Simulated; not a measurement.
A first try at a single point from an input written key by key of BClGeH4O, SMILES O[B](Cl)[GeH3], using the DFT code, driven from Python.

`deck.py`:
```python
"""Run BClGeH4O from an input written out key by key."""

import dft as az
import numpy as np

DECK = """
crystal:
  periodic: [false, false, false]
  atoms:
    - { symbol: O, position_ang: [1.5813, 1.1294, 0.3603] }
    - { symbol: B, position_ang: [0.8821, -0.1161, 0.1146] }
    - { symbol: Cl, position_ang: [1.8732, -1.629, -0.1285] }
    - { symbol: Ge, position_ang: [-1.0535, -0.2244, 0.0528] }
    - { symbol: H, position_ang: [1.6652, 1.5483, -0.5739] }
    - { symbol: H, position_ang: [-1.7358, 1.1887, 0.2793] }
    - { symbol: H, position_ang: [-1.5419, -0.7749, -1.3232] }
    - { symbol: H, position_ang: [-1.5785, -1.1791, 1.1629] }
basis:
  gaussian: { orbitals: def2-SVP }
hamiltonian:
  xc: { name: wB97X }
output:
  forces: true
scf:
  xc: pbe0
"""


def main() -> None:
    session = az.Session.from_yaml(DECK)
    r = session.plan(threads=1).execute().report

    print("reference energy %16.6f eV" % r["reference_energy_ev"])
    print("total energy     %16.6f eV" % r["free_energy_ev"])
    print("occupied orbitals outside the frozen core (up, down):", r["n_occupied"], " frozen:", r["n_frozen"], " virtual:", r["n_virtual"])
    symbols = ["O", "B", "Cl", "Ge", "H", "H", "H", "H"]

    print("forces (eV/A)")
    for symbol, f in zip(symbols, r["forces_ev_ang"]):
        print(f"  {symbol:2s} {f[0]:9.4f} {f[1]:9.4f} {f[2]:9.4f}")
    charges = r["charge_distribution"]
    print("dipole moment", round(4.803205 * float(np.linalg.norm(charges["dipole_moment_e_ang"])), 3), "D")
    print("Mulliken:", [(s, round(q, 3)) for s, q in zip(symbols, charges["mulliken_charges_e"])])


if __name__ == "__main__":
    main()
```

```console
$ python deck.py
Traceback (most recent call last):
  File "deck.py", line 47, in <module>
    main()
    ~~~~^^
  File "deck.py", line 30, in main
    session = az.Session.from_yaml(DECK)
dft.RefusalError: YAML parse error: error: line 20 column 3: unknown field `xc`, expected one of max_iter, algorithm, n_extra_bands, self_checks, convergence, lower_state_search, omitted_lower_state_checks, lower_solution_reach, mixing, occupations, eigensolver, initial_density, exx
  --> <input>:20:3
   |
18 |   forces: true
19 | scf:
20 |   xc: pbe0
   |   ^ unknown field `xc`, expected one of max_iter, algorithm, n_extra_bands, self_checks, convergence, lower_state_search, omitted_lower_state_checks, lower_solution_reach, mixing, occupations, eigensolver, initial_density, exx
$ echo $?
1
```

Why does it end like this?

The fault: key in wrong section. The correction:

Script `deck.py`:
```python
"""Run BClGeH4O from an input written out key by key."""

import dft as az
import numpy as np

DECK = """
crystal:
  periodic: [false, false, false]
  atoms:
    - { symbol: O, position_ang: [1.5813, 1.1294, 0.3603] }
    - { symbol: B, position_ang: [0.8821, -0.1161, 0.1146] }
    - { symbol: Cl, position_ang: [1.8732, -1.629, -0.1285] }
    - { symbol: Ge, position_ang: [-1.0535, -0.2244, 0.0528] }
    - { symbol: H, position_ang: [1.6652, 1.5483, -0.5739] }
    - { symbol: H, position_ang: [-1.7358, 1.1887, 0.2793] }
    - { symbol: H, position_ang: [-1.5419, -0.7749, -1.3232] }
    - { symbol: H, position_ang: [-1.5785, -1.1791, 1.1629] }
basis:
  gaussian: { orbitals: def2-SVP }
hamiltonian:
  xc: { name: wB97X }
output:
  forces: true
"""


def main() -> None:
    session = az.Session.from_yaml(DECK)
    r = session.plan(threads=1).execute().report

    print("reference energy %16.6f eV" % r["reference_energy_ev"])
    print("total energy     %16.6f eV" % r["free_energy_ev"])
    print("occupied orbitals outside the frozen core (up, down):", r["n_occupied"], " frozen:", r["n_frozen"], " virtual:", r["n_virtual"])
    symbols = ["O", "B", "Cl", "Ge", "H", "H", "H", "H"]

    print("forces (eV/A)")
    for symbol, f in zip(symbols, r["forces_ev_ang"]):
        print(f"  {symbol:2s} {f[0]:9.4f} {f[1]:9.4f} {f[2]:9.4f}")
    charges = r["charge_distribution"]
    print("dipole moment", round(4.803205 * float(np.linalg.norm(charges["dipole_moment_e_ang"])), 3), "D")
    print("Mulliken:", [(s, round(q, 3)) for s, q in zip(symbols, charges["mulliken_charges_e"])])


if __name__ == "__main__":
    main()
```

With that change:

Output of `python deck.py`:
```text
reference energy    -71818.089000 eV
total energy        -71818.089000 eV
occupied orbitals outside the frozen core (up, down): [33, 33]  frozen: 0  virtual: [65, 65]
forces (eV/A)
  O    -0.9979   -1.5163   -3.1335
  B     4.0327    1.4849    0.5578
  Cl   -0.5917    0.9947    0.1878
  Ge   -2.9020    0.1682   -0.0270
  H    -0.0730   -0.7326    2.4596
  H     0.3344   -0.6650   -0.1310
  H     0.1101    0.1072    0.3351
  H     0.0873    0.1589   -0.2488
dipole moment 1.7 D
Mulliken: [('O', -0.23), ('B', 0.115), ('Cl', -0.129), ('Ge', 0.191), ('H', 0.224), ('H', -0.065), ('H', -0.056), ('H', -0.051)]
```

What to keep in mind:
- Total energies depend on the basis set; only differences at equal settings carry meaning.
- The geometry is a force-field or estimated start, not a minimum of this method, and the basis set is short of its limit.
- Wall time of the script: 8.6 s on 1 thread of Arm Neoverse V2, on a shared host, peak memory 0.32 GiB.
